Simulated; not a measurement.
This was printed by a script on the DFT code, driven from Python, for harmonic frequencies at the relaxed geometry of AlBr (charge +1). What did the script look like? Settings (for the species named): B3LYP, def2-SVP basis, multiplicity 2.

```xyz
2

Al    0.0000    0.0000    0.0000
Br    0.0000    0.0000    2.4100
```

Running `python run_freq.py` prints:
```text
step   1  E = -76625.988857 eV  largest force component 1.7921 eV/A
step   2  E = -76626.214470 eV  largest force component 0.0578 eV/A
step   3  E = -76626.214576 eV  largest force component 0.0166 eV/A
step   4  E = -76626.214583 eV  largest force component 0.0090 eV/A
step   5  E = -76626.214585 eV  largest force component 0.0000 eV/A
final positions (A) and the move of each atom
Al   -0.00000    0.00000    0.10398    0.1040
Br    0.00000   -0.00000    2.30602    0.1040
frequencies (1/cm): 446
imaginary modes: 0  zero-point energy: 0.0276 eV
T (K)   F_vib (eV)   S_vib (meV/K)   C_vib (meV/K)
 298.1      0.0245        0.0350          0.0594
 398.1      0.0200        0.0538          0.0697
 498.1      0.0138        0.0701          0.0752
```

One script that gives this output:

The script, `run_freq.py`:
```python
"""Vibrations and zero-point energy of AlBr(+)."""

import dft as az
from ase import Atoms
import numpy as np


def main() -> None:
    atoms = Atoms(["Al", "Br"], positions=[
        (0.0, 0.0, 0.0),
        (0.0, 0.0, 2.41),
    ])
    geometry = az.Crystal.molecule_from_ase(atoms)

    model = (
        geometry.calculation()
        .basis(gaussian="def2-SVP")
        .functional("b3lyp")
        .charge(1)
        .spin("collinear", total=1)
    )
    symbols = [site.symbol for site in geometry.cartesian_sites]
    start = np.array([site.position_ang for site in geometry.cartesian_sites], dtype=float)
    def progress(event):
        if event["event"] == "relax_step":
            row = event["data"]
            print(f"step {row['step']:3d}  E = {row['lagrangian_ev']:.6f} eV  largest force component {row['allowed_force_max_ev_ang']:.4f} eV/A")


    rep = model.relax(force_tolerance=0.003).session().plan().execute(on_event=progress).report
    end = np.array(rep["positions_ang"])

    print("final positions (A) and the move of each atom")
    for symbol, xyz, old in zip(symbols, end, start):
        print(f"{symbol:2s} {xyz[0]:10.5f} {xyz[1]:10.5f} {xyz[2]:10.5f}   {np.linalg.norm(xyz - old):7.4f}")

    # frequencies need a stationary point, so they are taken at the relaxed geometry
    minimum = az.Crystal.molecule()
    for symbol, place in zip(symbols, end):
        minimum = minimum.atom(symbol, place.tolist())
    vibrating = (
        minimum.calculation()
        .basis(gaussian="def2-SVP")
        .functional("b3lyp")
        .charge(1)
        .spin("collinear", total=1)
        .phonons(temperatures=(298.15, 498.15, 100))
    )
    vib = vibrating.run().report["vibrations"]
    sums = vib["harmonic_sums"]
    modes = [m["omega_inv_cm"] for m in sums["modes_at_gamma"] if m["rigid_motion"] == "no"]
    print("frequencies (1/cm):", " ".join(f"{w:.0f}" for w in modes))
    print("imaginary modes:", sum(w < 0 for w in modes), " zero-point energy:", round(sums["zero_point_energy_ev"], 4), "eV")
    print("T (K)   F_vib (eV)   S_vib (meV/K)   C_vib (meV/K)")
    for row in zip(sums["temperatures_k"], sums["vibrational_free_energy_ev"], vib["entropy_ev_per_k"], vib["heat_capacity_ev_per_k"]):
        print(f"{row[0]:6.1f} {row[1]:11.4f} {1000 * row[2]:13.4f} {1000 * row[3]:15.4f}")


if __name__ == "__main__":
    main()
```

What to keep in mind:
- Total energies depend on the basis set; only differences at equal settings carry meaning.
- The frequencies are harmonic and unscaled, in a modest basis.
- b3lyp holds the VWN-RPA fit, as in Gaussian; the form of ORCA and Turbomole is b3lyp5.
- The spin state was assumed, and another may lie lower.
- Wall time of the script: 21 s on 1 thread of Arm Neoverse V2, on a shared host, peak memory 0.2 GiB.
